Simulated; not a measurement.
# CdHOF: one candidate structure, part 2 of 3

Aim: relax CdHOF from this start, LaCuSO type (P4/nmm, No. 129), and see where it ends.

DFT PBE, scalar-relativistic, plane waves, PAW. The steps go on from the part before.

## 3. Rough relaxation on the coarse mesh (candidate A)

File input.yaml:

```yaml
crystal:
  lattice:
    - [3.5438897082, 0.0, 0.0]
    - [0.0, 3.5438897082, 0.0]
    - [0.0, 0.0, 7.553289338]
  atoms:
    - { symbol: Cd, position: [0.5, 0.5, 0.5] }
    - { symbol: Cd, position: [0.0, 0.0, 0.5] }
    - { symbol: H, position: [0.5, 0.0, 0.1478] }
    - { symbol: H, position: [0.0, 0.5, 0.8522] }
    - { symbol: O, position: [0.5, 0.0, 0.661] }
    - { symbol: O, position: [0.0, 0.5, 0.339] }
    - { symbol: F, position: [0.5, 0.5, 0.0] }
    - { symbol: F, position: [0.0, 0.0, 0.0] }
basis:
  ecutwfc: 420
kpoints:
  mp_grid: { grid: [6, 6, 2] }
hamiltonian:
  xc: pbe
scf:
  occupations: { method: gaussian, width: 0.1 }
  lower_state_search: "off"
output:
  forces: true
  stress: true
  eigenvalues: true
relax:
  adjacent_minimum: "off"
  f_tol: 0.04
  max_steps: 70
  cell: { stress_tol: 0.4 }
```

Launch:

```
$ dft run input.yaml --threads 1 --pin off --max-ram 2560MiB --backend cpu --events-out ev --progress --plain --runs-dir out
```

Log:

```text
Warning: RAYON_NUM_THREADS=1 ignored (pool sized by the plan → 1); use --threads N
Engine: dft, x86_64-unknown-linux-gnu
Pseudopotentials: kind: paw
Pseudopotential: Cd, paw, valence charge 20, recommended cutoff 420 eV (normal), Cd.paw
Pseudopotential: H, paw, valence charge 1, recommended cutoff 420 eV (normal), H.paw
Pseudopotential: O, paw, valence charge 6, recommended cutoff 420 eV (normal), O.paw
Pseudopotential: F, paw, valence charge 7, recommended cutoff 420 eV (normal), F.paw
Functional definition: PBE
  parameter kappa = 0.804
  parameter beta = 0.06672455060314922
  exchange = pbe_x(kappa = kappa, mu = beta*pi^2/3)
  correlation = pbe_c(beta = beta)
Crystal: 8 atoms, lattice volume = 94.863 Å³
Basis set: ecut = 420 eV, 1861 PW (Γ), exchange–correlation on 48×48×108 points (8 copies of the dense FFT grid, shifted against one another)
Bands: 42, of which v1, the nominal top of the filled ones, is band 34 counted from 1 (33 counted from 0)
Symmetry: 16 space group operations
Space group: P4/nmm (ITA 129), of the structure as read, at distance tolerance 4.6e-5 Å
k-points: 20 of 72
Non-local potential: Cd, projectors of the file, l = 0: 3, l = 1: 2, l = 2: 2, l = 3: 1
Non-local potential: H, projectors of the file, l = 0: 2, l = 1: 1
Non-local potential: O, projectors of the file, l = 0: 2, l = 1: 2, l = 2: 1
Non-local potential: F, projectors of the file, l = 0: 2, l = 1: 2, l = 2: 1
PAW form: soft (Blöchl's): semilocal exchange-correlation on the pseudo side does not see the compensation charge
PAW one-centre angular grid: Cd, 590 points (default); XC on 64 Gauss nodes
PAW one-centre angular grid: H, 110 points (default); XC on 64 Gauss nodes
PAW one-centre angular grid: O, 110 points (default); XC on 64 Gauss nodes
PAW one-centre angular grid: F, 110 points (default); XC on 64 Gauss nodes
Initial density: superposition of atomic densities (neutral atoms: chi_scale 0, normalization atom), corrected by the library's trained network
Initial wavefunctions: pseudopotential atomic-orbital guess
Functional: x = pbe(κ = 0.804, μ = 0.2195149727645171), c = pbe(β = 0.06672455060314922)
SCF iter   1: F=—  HF=-19278.401267 eV  |F-HF|=—  |Δ(HF+E_count)|=         —  Δρ=1.48e-2  dr2=2.95e-1  ethr=1.77e-3  ⟨swp⟩=6.3  Hψ=3364  notcnv=0  defer=2
preconditioner: auto → LDOS  [metal: Δε(μ)=0.067 eV  Ē_g=13.046 eV  σ=0.100 eV  W_gap=0.36  n_scr=30 (ndim 8)  ℏωp=27.5 eV  f_vac=0.107  D(μ)=2.57/eV (n_scr^D=16)  β→1.0]
SCF iter   2: F=—  HF=-19278.373784 eV  |F-HF|=—  |Δ(HF+E_count)|=   2.75e-2  Δρ=1.02e-2  dr2=7.51e-2  ethr=4.34e-4  ⟨swp⟩=2.8  Hψ=1481  notcnv=0  defer=57
SCF iter   3: F=—  HF=-19278.367525 eV  |F-HF|=—  |Δ(HF+E_count)|=   6.26e-3  Δρ=3.62e-3  dr2=1.26e-2  ethr=1.10e-4  ⟨swp⟩=2.0  Hψ=1366  notcnv=0  defer=57
SCF iter   4: F=—  HF=-19278.365381 eV  |F-HF|=—  |Δ(HF+E_count)|=   2.14e-3  Δρ=1.20e-3  dr2=1.66e-3  ethr=1.85e-5  ⟨swp⟩=2.0  Hψ=1135  notcnv=0  defer=57
SCF iter   5: F=—  HF=-19278.365069 eV  |F-HF|=—  |Δ(HF+E_count)|=   3.12e-4  Δρ=2.61e-4  dr2=4.74e-5  ethr=2.44e-6  ⟨swp⟩=2.0  Hψ=1245  notcnv=0  defer=56
SCF iter   6: F=—  HF=-19278.365212 eV  |F-HF|=—  |Δ(HF+E_count)|=   1.43e-4  Δρ=7.34e-5  dr2=3.45e-6  ethr=6.98e-8  ⟨swp⟩=2.4  Hψ=1361  notcnv=0  defer=55
SCF iter   7: F=—  HF=-19278.365215 eV  |F-HF|=—  |Δ(HF+E_count)|=   3.15e-6  Δρ=1.64e-5  dr2=2.23e-7  ethr=5.08e-9  ⟨swp⟩=2.0  Hψ=933  notcnv=0  defer=55
SCF iter   8: F=-19278.365215 eV  HF=-19278.365215 eV  |F-HF|=5.93e-9  |Δ(HF+E_count)|=   9.76e-9  Δρ=4.99e-6  dr2=1.44e-8  ethr=1.47e-10  ⟨swp⟩=9.2  Hψ=3398  notcnv=0
SCF 1 converged in 8 iterations: F = -19278.365215 eV  dr2 = 1.44e-8
relax step   1: F+E_penalty+E_count = -19278.36521471 eV  Δ(F+E_penalty+E_count) = +0.000e0 eV  max|allowed force component| = 2.847e0 eV/Å  Δτ_max = 0.0000 Å  P = +19.149 GPa  Ω = 94.863 Å³  (8 SCF iters, dr2 threshold 1.00e-7 eV, accepted)
[... from here on, the SCF cycles and remarks between the steps are left out ...]
relax step   2: F+E_penalty+E_count = -19280.37132598 eV  Δ(F+E_penalty+E_count) = -2.006e0 eV  max|allowed force component| = 2.575e0 eV/Å  Δτ_max = 0.1940 Å  P = +7.414 GPa  Ω = 100.659 Å³  energy of the carried Pulay correction = -2.030e-2 eV  (8 SCF iters, dr2 threshold 8.00e-7 eV, accepted)
relax step   3: F+E_penalty+E_count = -19281.54655707 eV  Δ(F+E_penalty+E_count) = -1.175e0 eV  max|allowed force component| = 2.121e0 eV/Å  Δτ_max = 0.1995 Å  P = +3.164 GPa  Ω = 103.353 Å³  energy of the carried Pulay correction = -2.934e-2 eV  (7 SCF iters, dr2 threshold 8.00e-7 eV, accepted)
relax step   4: F+E_penalty+E_count = -19282.34632824 eV  Δ(F+E_penalty+E_count) = -7.998e-1 eV  max|allowed force component| = 1.576e0 eV/Å  Δτ_max = 0.1971 Å  P = +1.110 GPa  Ω = 105.191 Å³  energy of the carried Pulay correction = -3.536e-2 eV  (7 SCF iters, dr2 threshold 8.00e-7 eV, accepted)
relax step   5: F+E_penalty+E_count = -19282.87677592 eV  Δ(F+E_penalty+E_count) = -5.304e-1 eV  max|allowed force component| = 1.061e0 eV/Å  Δτ_max = 0.1950 Å  P = +0.210 GPa  Ω = 106.487 Å³  energy of the carried Pulay correction = -3.954e-2 eV  (7 SCF iters, dr2 threshold 8.00e-7 eV, accepted)
relax step   6: F+E_penalty+E_count = -19283.21919911 eV  Δ(F+E_penalty+E_count) = -3.424e-1 eV  max|allowed force component| = 6.386e-1 eV/Å  Δτ_max = 0.2000 Å  P = +0.010 GPa  Ω = 106.781 Å³  energy of the carried Pulay correction = -4.048e-2 eV  (7 SCF iters, dr2 threshold 8.00e-7 eV, accepted)
relax step   7: F+E_penalty+E_count = -19283.46612392 eV  Δ(F+E_penalty+E_count) = -2.469e-1 eV  max|allowed force component| = 4.372e-1 eV/Å  Δτ_max = 0.1969 Å  P = +0.089 GPa  Ω = 104.607 Å³  energy of the carried Pulay correction = -3.345e-2 eV  (7 SCF iters, dr2 threshold 8.00e-7 eV, accepted)
relax step   8: F+E_penalty+E_count = -19283.81330895 eV  Δ(F+E_penalty+E_count) = -3.472e-1 eV  max|allowed force component| = 6.523e-1 eV/Å  Δτ_max = 0.1654 Å  P = -0.106 GPa  Ω = 100.246 Å³  energy of the carried Pulay correction = -1.889e-2 eV  (8 SCF iters, dr2 threshold 8.00e-7 eV, accepted)
relax step   9: F+E_penalty+E_count = -19284.40634485 eV  Δ(F+E_penalty+E_count) = -5.930e-1 eV  max|allowed force component| = 1.251e0 eV/Å  Δτ_max = 0.1319 Å  P = -0.487 GPa  Ω = 95.956 Å³  energy of the carried Pulay correction = -3.921e-3 eV  (8 SCF iters, dr2 threshold 8.00e-7 eV, accepted)
relax step  10: F+E_penalty+E_count = -19285.20968300 eV  Δ(F+E_penalty+E_count) = -8.033e-1 eV  max|allowed force component| = 2.042e0 eV/Å  Δτ_max = 0.1149 Å  P = -4.339 GPa  Ω = 95.798 Å³  energy of the carried Pulay correction = -3.359e-3 eV  (8 SCF iters, dr2 threshold 8.00e-7 eV, accepted)
relax step  11: F+E_penalty+E_count = -19286.76732762 eV  Δ(F+E_penalty+E_count) = -1.558e0 eV  max|allowed force component| = 3.282e0 eV/Å  Δτ_max = 0.1314 Å  P = -3.322 GPa  Ω = 90.612 Å³  energy of the carried Pulay correction = +1.570e-2 eV  (8 SCF iters, dr2 threshold 8.00e-7 eV, accepted)
relax step  12: F+E_penalty+E_count = -19288.80214851 eV  Δ(F+E_penalty+E_count) = -2.035e0 eV  max|allowed force component| = 3.564e0 eV/Å  Δτ_max = 0.1415 Å  P = -0.410 GPa  Ω = 85.917 Å³  energy of the carried Pulay correction = +3.389e-2 eV  (8 SCF iters, dr2 threshold 8.00e-7 eV, accepted)
relax step  13: F+E_penalty+E_count = -19290.00953418 eV  Δ(F+E_penalty+E_count) = -1.207e0 eV  max|allowed force component| = 2.886e0 eV/Å  Δτ_max = 0.1443 Å  P = +8.778 GPa  Ω = 81.625 Å³  energy of the carried Pulay correction = +5.137e-2 eV  (8 SCF iters, dr2 threshold 8.00e-7 eV, accepted)
relax step  14: F+E_penalty+E_count = -19290.68108076 eV  Δ(F+E_penalty+E_count) = -6.715e-1 eV  max|allowed force component| = 1.665e0 eV/Å  Δτ_max = 0.1074 Å  P = +5.109 GPa  Ω = 80.833 Å³  energy of the carried Pulay correction = +5.469e-2 eV  (8 SCF iters, dr2 threshold 8.00e-7 eV, accepted)
relax step  15: F+E_penalty+E_count = -19290.92986745 eV  Δ(F+E_penalty+E_count) = -2.488e-1 eV  max|allowed force component| = 1.007e0 eV/Å  Δτ_max = 0.1884 Å  P = -3.377 GPa  Ω = 84.806 Å³  energy of the carried Pulay correction = +3.833e-2 eV  (8 SCF iters, dr2 threshold 8.00e-7 eV, accepted)
relax step  16: F+E_penalty+E_count = -19291.01256113 eV  Δ(F+E_penalty+E_count) = -8.269e-2 eV  max|allowed force component| = 6.809e-1 eV/Å  Δτ_max = 0.1022 Å  P = +1.381 GPa  Ω = 83.399 Å³  energy of the carried Pulay correction = +4.404e-2 eV  (7 SCF iters, dr2 threshold 8.00e-7 eV, accepted)
relax step  17: F+E_penalty+E_count = -19291.03735027 eV  Δ(F+E_penalty+E_count) = -2.479e-2 eV  max|allowed force component| = 3.773e-1 eV/Å  Δτ_max = 0.1064 Å  P = -0.233 GPa  Ω = 84.320 Å³  energy of the carried Pulay correction = +4.030e-2 eV  (7 SCF iters, dr2 threshold 8.00e-7 eV, accepted)
relax step  18: F+E_penalty+E_count = -19291.04352736 eV  Δ(F+E_penalty+E_count) = -6.177e-3 eV  max|allowed force component| = 3.187e-2 eV/Å  Δτ_max = 0.0067 Å  P = -0.044 GPa  Ω = 84.424 Å³  energy of the carried Pulay correction = +3.988e-2 eV  (6 SCF iters, dr2 threshold 8.00e-7 eV, accepted)
relax step  19: F+E_penalty+E_count = -19292.19809938 eV  Δ(F+E_penalty+E_count) = -1.155e0 eV  max|allowed force component| = 1.540e-1 eV/Å  Δτ_max = 0.0000 Å  P = +13.584 GPa  Ω = 84.424 Å³  stress off target by 2.06e1 GPa  SCF on the basis re-selected at this cell (its energy is not comparable with the rows above)  (8 SCF iters)
relax step  20: F+E_penalty+E_count = -19292.82653135 eV  Δ(F+E_penalty+E_count) = -6.284e-1 eV  max|allowed force component| = 2.797e-1 eV/Å  Δτ_max = 0.1384 Å  P = +7.041 GPa  Ω = 89.227 Å³  energy of the carried Pulay correction = -2.198e-2 eV  (8 SCF iters, dr2 threshold 8.00e-7 eV, accepted)
relax step  21: F+E_penalty+E_count = -19293.06414594 eV  Δ(F+E_penalty+E_count) = -2.376e-1 eV  max|allowed force component| = 7.733e-2 eV/Å  Δτ_max = 0.1541 Å  P = +1.174 GPa  Ω = 95.000 Å³  energy of the carried Pulay correction = -4.629e-2 eV  (8 SCF iters, dr2 threshold 8.00e-7 eV, accepted)
relax step  22: F+E_penalty+E_count = -19293.06577471 eV  Δ(F+E_penalty+E_count) = -1.629e-3 eV  max|allowed force component| = 1.035e-2 eV/Å  Δτ_max = 0.0349 Å  P = -0.091 GPa  Ω = 96.245 Å³  energy of the carried Pulay correction = -5.119e-2 eV  (7 SCF iters, dr2 threshold 8.00e-7 eV, accepted)
relax step  23: F+E_penalty+E_count = -19293.22799287 eV  Δ(F+E_penalty+E_count) = -1.622e-1 eV  max|allowed force component| = 1.122e-2 eV/Å  Δτ_max = 0.0000 Å  P = +2.144 GPa  Ω = 96.245 Å³  stress off target by 3.06e0 GPa  SCF on the basis re-selected at this cell (its energy is not comparable with the rows above)  (7 SCF iters)
relax step  24: F+E_penalty+E_count = -19293.24906833 eV  Δ(F+E_penalty+E_count) = -2.108e-2 eV  max|allowed force component| = 3.419e-2 eV/Å  Δτ_max = 0.0610 Å  P = +1.056 GPa  Ω = 98.188 Å³  energy of the carried Pulay correction = -8.615e-3 eV  (7 SCF iters, dr2 threshold 8.00e-7 eV, accepted)
relax step  25: F+E_penalty+E_count = -19293.24525697 eV  Δ(F+E_penalty+E_count) = +3.811e-3 eV  max|allowed force component| = 8.857e-2 eV/Å  Δτ_max = 0.0220 Å  P = -0.197 GPa  Ω = 99.760 Å³  energy of the carried Pulay correction = -1.607e-2 eV  (7 SCF iters, dr2 threshold 8.00e-7 eV, accepted)
relax step  26: F+E_penalty+E_count = -19293.24693286 eV  Δ(F+E_penalty+E_count) = -1.676e-3 eV  max|allowed force component| = 1.017e-2 eV/Å  Δτ_max = 0.0241 Å  P = -0.012 GPa  Ω = 99.581 Å³  energy of the carried Pulay correction = -1.519e-2 eV  (6 SCF iters, dr2 threshold 4.90e-7 eV, accepted)
relax step  27: F+E_penalty+E_count = -19293.26386206 eV  Δ(F+E_penalty+E_count) = -1.693e-2 eV  max|allowed force component| = 8.280e-3 eV/Å  Δτ_max = 0.0000 Å  P = +0.053 GPa  Ω = 99.581 Å³  stress off target by 1.51e-1 GPa  SCF on the basis re-selected at this cell (its energy is not comparable with the rows above)  (5 SCF iters)
basis re-selected at this cell: Δ(F+E_penalty+E_count) = -1.693e-2 eV, ΔP = +0.065 GPa vs the last step (what re-selecting the basis moved, of the pressure what is left beyond the Pulay correction that the steps carried, after the strain that the cell walked since its last selection, with what the two solves' SCF thresholds leave and, on support functions, any second-order correction that the steps lacked; it is no measure of the basis error at this ecutwfc). This SCF's stress stands 1.51e-1 GPa from its target on what of the cell is left free (relax.cell.stress_tol is 4.00e-1 GPa) and its largest allowed force component is 8.28e-3 eV/Å (relax.f_tol is 4.00e-2 eV/Å): within both
SCF converged after 5 iterations
Free energy (F): -19293.263862 eV
Harris-Foulkes:  -19293.263862 eV  (|F-HF|=1.63e-8)
Internal energy: -19293.263862 eV  (E = F + TS)
E sigma→0 (E₀):  -19293.263862 eV
Fermi energy:    5.778640 eV
--- Per-component energies (eV) ---
  E_band       = -1116.796420
  E_kinetic    = 1798.148618
  E_local      = -9500.097282  (includes V_loc(G=0)·N_el)
  E_nonlocal   = 319.162859
  E_hartree    = 4207.354012
  E_xc         = -675.355641
  E_vxc        = -854.832687  (∫ρ·V_xc dr)
  E_paw        = -8890.283202  (= ΣΔE_a)
  E_vpaw       = -1293.892044  (= ΣTr[D̂ρ^β])
  E_aug_tail   = 0.006518  (compensation charges beyond the density's cutoff)
  E_ewald      = -6552.199743
  E_smearing   = -0.000000  (= −TS)
  E_closure    = 0.000000  (closes the sum)
  Σ components = -19293.263862   (vs F -19293.263862, Δ=0.00e0)
--- Forces (eV/Å), atoms counted from 1 ---
  atom   1  Cd     0.00000000     0.00000000    -0.00000000
  atom   2  Cd     0.00000000     0.00000000     0.00000000
  atom   3  H     -0.00000000     0.00000000     0.00828012
  atom   4  H     -0.00000000     0.00000000    -0.00828012
  atom   5  O      0.00000000     0.00000000    -0.00296292
  atom   6  O      0.00000000     0.00000000     0.00296292
  atom   7  F      0.00000000     0.00000000    -0.00000000
  atom   8  F      0.00000000     0.00000000     0.00000000
  max |Σ_I F_I| component: 8.08e-28 eV/Å
--- Stress (GPa, compression-positive) ---
        0.151341       0.000000       0.000000
        0.000000       0.151341       0.000000
        0.000000       0.000000      -0.142845
  P = ⅓ Tr σ = 0.0533 GPa (0.533 kbar)
--- Band table (eV; the first three rows and the last of 20) ---
  k-point 0: bands = ["-94.7134", "-94.7129", "-55.8389", "-55.8389", "-55.8325", "-55.8325", "-55.7713", "-55.7704", "-15.6567", "-15.5332", "-12.9836", "-12.8468", "-1.1887", "-1.1313", "-0.9167", "-0.8461", "-0.8461", "-0.6390", "-0.6390", "-0.5934", "-0.3796", "-0.2577", "0.7657", "0.8649", "1.7730", "1.7730", "2.0908", "2.1797", "3.0708", "3.0708", "3.5559", "3.5559", "3.9428", "3.9428", "6.6524", "9.9637", "13.0197", "13.0668", "14.9498", "14.9498", "15.9248", "17.9143"]
[... 3 lines left out ...]
--- Relaxed structure (24 steps of the walk, 24 accepted, 3 SCFs on fresh bases) ---
  F+E_penalty+E_count = -19293.26386206 eV   max|allowed force component| = 8.280e-3 eV/Å   (the final SCF, on the basis selected at the relaxed cell)
  cell:  # Å, volume = 99.5811 Å³
    - [4.7604195633316255, 3.7413515658116786e-34, 0.0]
    - [3.217562346598043e-33, 4.7604195633316255, 0.0]
    - [0.0, 0.0, 4.394266779554484]
  atoms:
    - { symbol: Cd, position: [0.5, 0.5, 0.5] }
    - { symbol: Cd, position: [-5.81065206122456e-35, 4.0941248082940256e-35, 0.5] }
    - { symbol: H, position: [0.5, -1.3191553400782088e-35, -0.20852285371087376] }
    - { symbol: H, position: [-2.7165909568118035e-35, 0.5, 1.2085228537108736] }
    - { symbol: O, position: [0.5, 2.7354976338006015e-35, 0.568420400702727] }
    - { symbol: O, position: [1.359224227450965e-34, 0.5, 0.43157959929727274] }
    - { symbol: F, position: [0.5, 0.5, 4.880373598169071e-19] }
    - { symbol: F, position: [-1.787841911747938e-35, -1.6986156642043023e-35, 4.88037359816907e-19] }
```

Run time: 1.9 min. Hardware: 1 thread of Intel Xeon Platinum 8488C (Sapphire Rapids), shared host; peak memory 0.46 GiB.

Step by step:

```
step  energy from step 1 (eV/cell)  largest force component (eV/Å)  pressure (GPa)  volume (Å³)
   1                        0.0000                          2.8472           19.15        94.86
   2                       -2.0061                          2.5754            7.41       100.66
   3                       -3.1813                          2.1211            3.16       103.35
   4                       -3.9811                          1.5760            1.11       105.19
   5                       -4.5116                          1.0606            0.21       106.49
   6                       -4.8540                          0.6386            0.01       106.78
   7                       -5.1009                          0.4372            0.09       104.61
   8                       -5.4481                          0.6523           -0.11       100.25
   9                       -6.0411                          1.2512           -0.49        95.96
  10                       -6.8445                          2.0417           -4.34        95.80
  11                       -8.4021                          3.2820           -3.32        90.61
  12                      -10.4369                          3.5636           -0.41        85.92
  13                      -11.6443                          2.8856            8.78        81.62
  14                      -12.3159                          1.6651            5.11        80.83
  15                      -12.5647                          1.0071           -3.38        84.81
  16                      -12.6473                          0.6809            1.38        83.40
  17                      -12.6721                          0.3773           -0.23        84.32
  18                      -12.6783                          0.0319           -0.04        84.42
  19                      -13.8329                          0.1540           13.58        84.42
  20                      -14.4613                          0.2797            7.04        89.23
  21                      -14.6989                          0.0773            1.17        95.00
  22                      -14.7006                          0.0104           -0.09        96.25
  23                      -14.8628                          0.0112            2.14        96.25
  24                      -14.8839                          0.0342            1.06        98.19
  25                      -14.8800                          0.0886           -0.20        99.76
  26                      -14.8817                          0.0102           -0.01        99.58
  27                      -14.8986                          0.0083            0.05        99.58
```

Step 1 is the start. Steps 19, 23, 27 each repeat the geometry before them on a plane-wave basis chosen anew, so the energy can jump there without any move. The walk judges its steps with a correction for the finite basis (Pulay term) that this column leaves out, so accepted steps can climb here and lower ones be refused.

|  | before | after | change |
| --- | --- | --- | --- |
| a (Å) | 3.544 | 4.760 | +34.3 % |
| b (Å) | 3.544 | 4.760 | +34.3 % |
| c (Å) | 7.553 | 4.394 | -41.8 % |
| volume (Å³/atom) | 11.86 | 12.45 | +5.0 % |
| shortest distance (Å) | 2.094 | 0.980 | -53.2 % |
| space group (0.01 Å) | P4/nmm | P4/nmm | same |

The run keeps the 16 symmetry operations of the start, so it could not have lowered the symmetry.

## 4. Coarse relaxation (candidate A)

File input.yaml:

```yaml
crystal:
  lattice:
    - [4.7604195633, 0.0, 0.0]
    - [0.0, 4.7604195633, 0.0]
    - [0.0, 0.0, 4.3942667796]
  atoms:
    - { symbol: Cd, position: [0.5, 0.5, 0.5] }
    - { symbol: Cd, position: [0.0, 0.0, 0.5] }
    - { symbol: H, position: [0.5, 0.0, 0.7914771463] }
    - { symbol: H, position: [0.0, 0.5, 0.2085228537] }
    - { symbol: O, position: [0.5, 0.0, 0.5684204007] }
    - { symbol: O, position: [0.0, 0.5, 0.4315795993] }
    - { symbol: F, position: [0.5, 0.5, 0.0] }
    - { symbol: F, position: [0.0, 0.0, 0.0] }
basis:
  ecutwfc: 420
kpoints:
  mp_grid: { grid: [4, 4, 4] }
hamiltonian:
  xc: pbe
scf:
  occupations: { method: gaussian, width: 0.1 }
  lower_state_search: "off"
output:
  forces: true
  stress: true
  eigenvalues: true
relax:
  adjacent_minimum: "off"
  f_tol: 0.04
  max_steps: 70
  cell: { stress_tol: 0.4 }
```

Launch:

```
$ dft run input.yaml --threads 1 --pin off --max-ram 2560MiB --backend cpu --events-out ev --progress --plain --runs-dir out
```

Log, cut to the lines that bear on the results:

```text
Warning: RAYON_NUM_THREADS=1 ignored (pool sized by the plan → 1); use --threads N
[...]
[... 5 set-up lines as earlier in the session ...]
[...]
  cell:  # Å, volume = 99.5811 Å³
    - [4.7604195633, 0.0, 0.0]
    - [0.0, 4.7604195633, 0.0]
    - [0.0, 0.0, 4.3942667796]
  atoms:
    - { symbol: Cd, position: [0.5, 0.5, 0.5] }
    - { symbol: Cd, position: [0.0, 0.0, 0.5] }
    - { symbol: H, position: [0.5, 0.0, 0.7914771463000001] }
    - { symbol: H, position: [0.0, 0.5, 0.2085228537] }
    - { symbol: O, position: [0.5, 0.0, 0.5684204007000001] }
    - { symbol: O, position: [0.0, 0.5, 0.43157959930000006] }
    - { symbol: F, position: [0.5, 0.5, 0.0] }
    - { symbol: F, position: [0.0, 0.0, 0.0] }
```

Wall time 6 s (1 thread of Intel Xeon Platinum 8488C (Sapphire Rapids), shared host); peak memory 0.43 GiB.

Relaxation path:

| step | E - E(step 1) (eV/cell) | largest force component (eV/Å) | pressure (GPa) | volume (Å³) |
| --- | --- | --- | --- | --- |
| 1 | 0.0000 | 0.0160 | 0.09 | 99.58 |
| 2 | 0.0000 | 0.0161 | 0.09 | 99.58 |

Step 1 is the start. Step 2 repeats the geometry before it on a plane-wave basis chosen anew for that cell, so its energy need not be comparable with the rows above.

|  | before | after | change |
| --- | --- | --- | --- |
| a (Å) | 4.760 | 4.760 | 0.0 % |
| b (Å) | 4.760 | 4.760 | 0.0 % |
| c (Å) | 4.394 | 4.394 | 0.0 % |
| volume (Å³/atom) | 12.45 | 12.45 | 0.0 % |
| shortest distance (Å) | 0.980 | 0.980 | 0.0 % |
| space group (0.01 Å) | P4/nmm | P4/nmm | same |

Forces and stress were held to the start's 16 operations: a distortion of lower symmetry was not tested.

(Continued in part 3 of 3.)
